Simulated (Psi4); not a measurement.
# SiCNF2 (SMILES N#C[Si](F)F): UHF/3-21G

Aim: the vertical doublet–quartet gap of SiCNF2 at UHF/3-21G, from 2 runs. 

Program for the calculation: Psi4 1.11.

3 further runs of the same task are left out: 1 that didn't finish, 2 set aside as unsound or not needed.

## Step 1: The system as given

SiCNF2 has 5 atoms, charge 0, and is taken as a doublet. As SMILES, `N#C[Si](F)F`. Geometry: relaxed at PBE0-D4/def2-TZVP.

Bond lengths: N1–C2 1.152 Å, C2–Si3 1.842 Å, Si3–F4 1.580 Å, Si3–F5 1.580 Å. Angles: N1–C2–Si3 172.4°, C2–Si3–F4 107.6°, C2–Si3–F5 107.6°, F4–Si3–F5 108.8°.

## Step 2: Energy and forces at UHF/3-21G

Input file cf2nsi.xyz:

```xyz
5
CF2NSi
N      1.426100    -1.103800     1.364300
C      0.743000    -0.566400     0.607500
Si    -0.192800     0.214100    -0.773500
F     -1.655600    -0.382400    -0.757500
F     -0.270900     1.764900    -0.482300
```

Input file run.py:

```python
import psi4

psi4.set_memory(2200000000)
psi4.set_num_threads(1)
psi4.set_output_file('output.dat', False)

with open('cf2nsi.xyz') as f:
    atoms = ''.join(f.readlines()[2:])
geom = psi4.geometry('0 2\n' + atoms + 'symmetry c1\nno_reorient\nno_com')

psi4.set_options({
    'basis': '3-21G',
    'reference': 'uhf',
    'puream': True,
    'e_convergence': 1e-09,
    'd_convergence': 1e-08,
    'scf_type': 'pk',
    'maxiter': 100,
})

energy_value, wavefunction = psi4.gradient('hf', return_wfn=True)
psi4.oeprop(wavefunction, 'LOWDIN_CHARGES', 'MAYER_INDICES', 'WIBERG_LOWDIN_INDICES', title='HF')
print('gradient / Eh bohr^-1')
print(energy_value.np.round(6))
print(f'energy = {wavefunction.energy():.10f} Eh')
for k, v in sorted(psi4.core.scalar_variables().items()):
    print(f'{k:45s} {v:18.10f}')
```

On the command line:

```bash
$ python run.py
```

output.dat:

```text
[...]
  Running in c1 symmetry.
[...]
  Nuclear repulsion =  200.026103011271260
[...]
  Multiplicity = 2
[...]
  Nalpha       = 23
  Nbeta        = 22
[...]
    Number of basis functions: 49
[...]
   @UHF iter   1:  -576.96666659721086   -1.23690e+00   9.50810e-03 ADIIS/DIIS
[...]
   @UHF iter  22:  -577.08459596137948   -6.82121e-13   6.95362e-09 DIIS
[...]
   @S^2 Observed:                7.735581625E-01
[...]
    Orbital Energies [Eh]
    ---------------------
    Alpha Occupied:
       1A    -68.471936     2A    -26.183652     3A    -26.183134
       4A    -15.556284     5A    -11.232509     6A     -6.265933
       7A     -4.366519     8A     -4.358992     9A     -4.358358
      10A     -1.630423    11A     -1.608070    12A     -1.282851
      13A     -0.854502    14A     -0.743512    15A     -0.719203
      16A     -0.708527    17A     -0.669678    18A     -0.659258
      19A     -0.649633    20A     -0.587272    21A     -0.525863
      22A     -0.515265    23A     -0.412360
    Alpha Virtual:
      24A      0.101217    25A      0.121587    26A      0.227791
[...]
  @UHF Final Energy:  -577.08459596137948
   => Energetics <=
    Nuclear Repulsion Energy =            200.0261030112712604
    One-Electron Energy =               -1197.8128542295216903
    Two-Electron Energy =                 420.7021552568709239
    Total Energy =                       -577.0845959613794776
  UHF NO Occupations:
  HONO-2 :   21  A 1.9977992
  HONO-1 :   22  A 1.9912696
[...]
 Multipole Moments:
 ------------------------------------------------------------------------------------
     Multipole            Electronic (a.u.)      Nuclear  (a.u.)        Total (a.u.)
 ------------------------------------------------------------------------------------
 L = 1.  Multiply by 2.5417464519 to convert [e a0] to [Debye]
 Dipole X            :         10.7132747          -10.5767971            0.1364775
 Dipole Y            :         -8.1044438            8.1539793            0.0495355
 Dipole Z            :         15.5414036          -16.6146611           -1.0732575
 Magnitude           :                                                    1.0830335
[...]
  -Total Gradient:
     Atom            X                  Y                   Z
    ------   -----------------  -----------------  -----------------
       1        0.015345559210    -0.011570254968     0.013115010868
       2       -0.020902559125     0.015549942101    -0.016245497855
       3       -0.029522330968     0.018085008948     0.007411670824
       4        0.030224414115     0.008632285699     0.000380638049
       5        0.004854916767    -0.030696981781    -0.004661821886
[...]
```

The script printed:

```text
gradient / Eh bohr^-1
[[ 0.015346 -0.01157   0.013115]
 [-0.020903  0.01555  -0.016245]
 [-0.029522  0.018085  0.007412]
 [ 0.030224  0.008632  0.000381]
 [ 0.004855 -0.030697 -0.004662]]
energy = -577.0845959614 Eh
CURRENT ENERGY                                   -577.0845959614
CURRENT REFERENCE ENERGY                         -577.0845959614
DD SOLVATION ENERGY                                 0.0000000000
HF KINETIC ENERGY                                 575.8129312191
HF POTENTIAL ENERGY                             -1152.8975271805
HF TOTAL ENERGY                                  -577.0845959614
HF VIRIAL RATIO                                     2.0022084685
NUCLEAR REPULSION ENERGY                          200.0261030113
ONE-ELECTRON ENERGY                             -1197.8128542295
PCM POLARIZATION ENERGY                             0.0000000000
PE ENERGY                                           0.0000000000
SCF ITERATION ENERGY                             -577.0845959614
SCF ITERATIONS                                     22.0000000000
SCF TOTAL ENERGY                                 -577.0845959614
TWO-ELECTRON ENERGY                               420.7021552569
```

Wall time 1.4 s (1 thread of Intel Xeon 6975P-C (Granite Rapids), shared host); peak memory 0.19 GiB.

## Step 3: The quartet at the same level

Input file job.inp:

```
memory 2200 MB

molecule system {
  0 4
  N      1.426100    -1.103800     1.364300
  C      0.743000    -0.566400     0.607500
  Si    -0.192800     0.214100    -0.773500
  F     -1.655600    -0.382400    -0.757500
  F     -0.270900     1.764900    -0.482300
  symmetry c1
  no_reorient
  no_com
}

set {
  reference          uhf
  puream             true
  e_convergence      1e-09
  d_convergence      1e-06
  scf_type           pk
  maxiter            150
  level_shift        0.3
  level_shift_cutoff 1e-09
}

e, wfn = gradient('hf/3-21G', return_wfn=True)
oeprop(wfn, 'DIPOLE', 'QUADRUPOLE', 'MULLIKEN_CHARGES')
```

On the command line:

```bash
$ psi4 -n 1 job.inp job.out
```

job.out, shortened:

```text
[...]
  Running in c1 symmetry.
[...]
  Nuclear repulsion =  200.026103011271260
[...]
  Multiplicity = 4
[...]
  Nalpha       = 24
  Nbeta        = 21
[...]
    Number of basis functions: 49
[...]
   @UHF iter   1:  -576.75231388110217   -1.02254e+00   8.19225e-03 DIIS/ADIIS/SHIFT
[...]
   @UHF iter  24:  -576.86146233029547   -5.85715e-10   1.48431e-07 DIIS/SHIFT
[...]
   @S^2 Observed:                3.867639196E+00
[...]
  @UHF Final Energy:  -576.86146233029547
   => Energetics <=
    Nuclear Repulsion Energy =            200.0261030112712604
    One-Electron Energy =               -1198.1396282047535351
    Two-Electron Energy =                 421.2520628631867794
    Total Energy =                       -576.8614623302954669
  UHF NO Occupations:
  HONO-2 :   22  A 1.0000000
  HONO-1 :   23  A 1.0000000
[...]
  -Total Gradient:
     Atom            X                  Y                   Z
    ------   -----------------  -----------------  -----------------
       1       -0.091261065931     0.072017077029    -0.102875299677
       2        0.093881448219    -0.075915088654     0.120134263662
       3       -0.053813297258     0.037479737954    -0.021753793309
       4        0.037855992469     0.002217171308     0.004682496337
       5        0.013336922500    -0.035798897636    -0.000187667012
[...]
 Multipole Moments:
 ------------------------------------------------------------------------------------
     Multipole            Electronic (a.u.)      Nuclear  (a.u.)        Total (a.u.)
 ------------------------------------------------------------------------------------
 L = 1.  Multiply by 2.5417464519 to convert [e a0] to [Debye]
 Dipole X            :         11.3797847          -10.5767971            0.8029875
 Dipole Y            :         -8.6456502            8.1539793           -0.4916709
 Dipole Z            :         16.4104027          -16.6146611           -0.2042584
 Magnitude           :                                                    0.9634577
 L = 2.  Multiply by 1.3450342976 to convert [e a0^2] to [Debye ang]
 Quadrupole XX       :       -181.1302984          154.9792561          -26.1510423
 Quadrupole XY       :         43.6441874          -45.4485989           -1.8044115
[...]
  Mulliken Charges: (a.u.)
   Center  Symbol    Alpha    Beta     Spin     Total
[...]
```

Wall time 1.5 s (1 thread of Intel Xeon 6975P-C (Granite Rapids), shared host); peak memory 0.19 GiB.

## Step 4: Summary of results

At UHF/3-21G:

```
                                        quantity          value
                           doublet: total energy  -577.08460 Eh
                          doublet: dipole moment         2.75 D
     doublet: HOMO energy (highest over α and β)      -11.22 eV
      doublet: LUMO energy (lowest over α and β)       -0.22 eV
                                   doublet: ⟨S²⟩          0.774
               doublet: largest force on an atom     1.821 eV/Å
                           quartet: total energy  -576.86146 Eh
                          quartet: dipole moment         2.45 D
     quartet: HOMO energy (highest over α and β)       -7.13 eV
                                   quartet: ⟨S²⟩          3.868
               quartet: largest force on an atom     8.758 eV/Å
vertical energy of the quartet above the doublet       6.072 eV
```

**Reading.** At this shape the quartet lies 6.07 eV (586 kJ/mol) above the doublet. The largest force (doublet) is 1.82 eV/Å: the shape isn't a stationary point for this species at this level. ⟨S²⟩ (quartet) is 3.87 where a pure quartet has 3.75: the reference is spin-contaminated.
